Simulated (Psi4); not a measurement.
# GeClF (SMILES [F][Ge][Cl]) at wB97X/def2-TZVP

Aim: the vertical singlet–triplet gap of GeClF at wB97X/def2-TZVP, from 2 runs. 

The results are computed with Psi4 1.11.

## 1. Starting point

The species is GeClF (3 atoms), meant as a singlet with charge 0. As SMILES, `[F][Ge][Cl]`. The shape is that of a PBE0-D4/def2-TZVP optimisation.

Bond lengths: F1–Ge2 1.748 Å, Ge2–Cl3 2.180 Å. Angles: F1–Ge2–Cl3 98.3°.

## 2. The energy at wB97X/def2-TZVP

Contents of clfge.xyz:

```xyz
3
ClFGe
F      0.110400     1.418700     0.206200
Ge    -0.762800     0.035600    -0.410300
Cl     0.641600    -1.519100     0.191000
```

Contents of job.py:

```python
import psi4

psi4.set_memory(2200000000)
psi4.set_num_threads(1)
psi4.core.set_output_file('output.dat', False)

with open('clfge.xyz') as f:
    atoms = ''.join(f.readlines()[2:])
m = psi4.geometry('0 1\n' + atoms + 'symmetry c1')

psi4.set_options({
    'basis': 'def2-TZVP',
    'puream': True,
    'e_convergence': 1e-09,
    'd_convergence': 1e-08,
    'scf_type': 'pk',
    'dft_radial_points': 99,
    'dft_spherical_points': 590,
})

e, wfn = psi4.energy('wb97x', return_wfn=True)
psi4.oeprop(wfn, 'MULLIKEN_CHARGES', 'MAYER_INDICES', 'QUADRUPOLE')
print(f'total energy {e:.8f} hartree = {e * 27.211386:.5f} eV')
```

Started as:

```console
$ python job.py
```

output.dat:

```text
[...]
  Running in c1 symmetry.
[...]
  Nuclear repulsion =  246.377351934708940
[...]
  Multiplicity = 1
[...]
  Nalpha       = 29
  Nbeta        = 29
[...]
    Number of basis functions: 116
[...]
   @RKS iter   1: -2635.89487248198066   -2.60412e+00   2.52486e-02 ADIIS/DIIS
[...]
   @RKS iter  13: -2637.20847988388550   -6.36646e-12   4.77155e-09 DIIS
[...]
    Orbital Energies [Eh]
    ---------------------
    Doubly Occupied:
       1A   -398.617665     2A   -101.488334     3A    -49.866538
       4A    -44.389994     5A    -44.387904     6A    -44.386855
       7A    -24.720657     8A     -9.539230     9A     -7.296437
      10A     -7.293366    11A     -7.291867    12A     -6.379214
      13A     -4.558012    14A     -4.552365    15A     -4.548775
      16A     -1.395415    17A     -1.385319    18A     -1.384963
      19A     -1.382360    20A     -1.377828    21A     -1.272247
      22A     -0.946329    23A     -0.658044    24A     -0.542836
      25A     -0.535716    26A     -0.523119    27A     -0.442442
      28A     -0.435367    29A     -0.393070
[...]
  @RKS Final Energy: -2637.20847988388550
   => Energetics <=
    Nuclear Repulsion Energy =            246.3773519347089405
    One-Electron Energy =               -4160.6721589968119588
    Two-Electron Energy =                1368.8300291480363740
    DFT Exchange-Correlation Energy =     -91.7437019698183178
    Empirical Dispersion Energy =           0.0000000000000000
    VV10 Nonlocal Energy =                  0.0000000000000000
    Total Energy =                      -2637.2084798838850475
[...]
 Multipole Moments:
 ------------------------------------------------------------------------------------
     Multipole            Electronic (a.u.)      Nuclear  (a.u.)        Total (a.u.)
 ------------------------------------------------------------------------------------
 L = 1.  Multiply by 2.5417464519 to convert [e a0] to [Debye]
 Dipole X            :         -4.9786683            4.0496531           -0.9290151
 Dipole Y            :          2.3028117           -2.3583850           -0.0555733
 Dipole Z            :         -0.0000000            0.0000000           -0.0000000
 Magnitude           :                                                    0.9306758
 L = 2.  Multiply by 1.3450342976 to convert [e a0^2] to [Debye ang]
 Quadrupole XX       :       -125.8015374           99.7587349          -26.0428025
 Quadrupole XY       :         65.8096744          -66.3360576           -0.5263832
[...]
  Mulliken Charges: (a.u.)
   Center  Symbol    Alpha    Beta     Spin     Total
       1     F     4.67928  4.67928  0.00000 -0.35856
       2    GE    15.67021 15.67021  0.00000  0.65959
       3    CL     8.65051  8.65051  0.00000 -0.30102
   Total alpha = 29.00000, Total beta = 29.00000, Total charge = -0.00000
  Mayer Bond Indices:
[...]
```

The script printed:

```text
total energy -2637.20847988 hartree = -71762.09791 eV
```

Wall time 16 s (1 thread of Intel Xeon Platinum 8488C (Sapphire Rapids), shared host); peak memory 0.9 GiB.

## 3. The triplet

Contents of job.inp:

```
memory 2200 mb

molecule system {
  0 3
  F
  Ge 1 r2
  Cl 2 r3 1 a3

  r2 = 1.748003
  r3 = 2.179677
  a3 = 98.34974
  units angstrom
  symmetry c1
}

set {
  basis                def2-TZVP
  reference            uks
  puream               true
  e_convergence        1e-09
  d_convergence        1e-08
  scf_type             pk
  dft_radial_points    99
  dft_spherical_points 590
  maxiter              100
}

e_tot, wfn = energy('wb97x', return_wfn=True)
oeprop(wfn, 'MULLIKEN_CHARGES', 'MAYER_INDICES', 'DIPOLE', title='WB97X')
```

Started as:

```console
$ psi4 job.inp job.out -n 1
```

job.out, shortened:

```text
[...]
  Running in c1 symmetry.
[...]
  Nuclear repulsion =  246.377398601329787
[...]
  Multiplicity = 3
[...]
  Nalpha       = 30
  Nbeta        = 28
[...]
    Number of basis functions: 116
[...]
   @UKS iter   1: -2635.47639557496768   -2.18565e+00   2.62180e-02 DIIS/ADIIS
[...]
   @UKS iter  18: -2637.08058396609613   -5.45697e-12   4.81041e-09 DIIS
[...]
   @S^2 Observed:                2.007293535E+00
[...]
  @UKS Final Energy: -2637.08058396609613
   => Energetics <=
    Nuclear Repulsion Energy =            246.3773986013297872
    One-Electron Energy =               -4159.9726958752344217
    Two-Electron Energy =                1368.2283328805142446
    DFT Exchange-Correlation Energy =     -91.7136195727057100
    Empirical Dispersion Energy =           0.0000000000000000
    VV10 Nonlocal Energy =                  0.0000000000000000
    Total Energy =                      -2637.0805839660961283
  UHF NO Occupations:
  HONO-2 :   28  A 1.9977501
  HONO-1 :   29  A 1.0000000
[...]
 Multipole Moments:
 ------------------------------------------------------------------------------------
     Multipole            Electronic (a.u.)      Nuclear  (a.u.)        Total (a.u.)
 ------------------------------------------------------------------------------------
 L = 1.  Multiply by 2.5417464519 to convert [e a0] to [Debye]
 Dipole X            :         -5.1103109            4.6496097           -0.4607012
 Dipole Y            :         -1.2360409            0.5854862           -0.6505548
 Dipole Z            :         -0.0000000            0.0000000           -0.0000000
 Magnitude           :                                                    0.7971619
[...]
  Mulliken Charges: (a.u.)
   Center  Symbol    Alpha    Beta     Spin     Total
       1     F     4.73606  4.58253  0.15352 -0.31859
       2    GE    16.51086 14.99972  1.51113  0.48942
       3    CL     8.75309  8.41775  0.33534 -0.17083
   Total alpha = 30.00000, Total beta = 28.00000, Total charge = -0.00000
  Mayer Bond Indices:
  Total Bond Index:
  Irrep: 1 Size: 3 x 3
[...]
```

Wall time 28 s (1 thread of Intel Xeon Platinum 8488C (Sapphire Rapids), shared host); peak memory 0.89 GiB.

## 4. Results

Level: wB97X/def2-TZVP.

| quantity | value |
| --- | --- |
| singlet: total energy | -2637.20848 Eh |
| singlet: dipole moment | 2.37 D |
| singlet: HOMO energy | -10.70 eV |
| singlet: LUMO energy | -0.83 eV |
| singlet: HOMO–LUMO gap | 9.87 eV |
| triplet: total energy | -2637.08058 Eh |
| triplet: dipole moment | 2.03 D |
| triplet: HOMO energy (highest over α and β) | -7.49 eV |
| triplet: LUMO energy (lowest over α and β) | -4.69 eV |
| triplet: ⟨S²⟩ | 2.007 |
| vertical energy of the triplet above the singlet | 3.480 eV |

**Reading.** At this shape the triplet lies 3.48 eV (80 kcal/mol) above the singlet. Mulliken charges (singlet) run from -0.36 on F1 to +0.66 on Ge2.
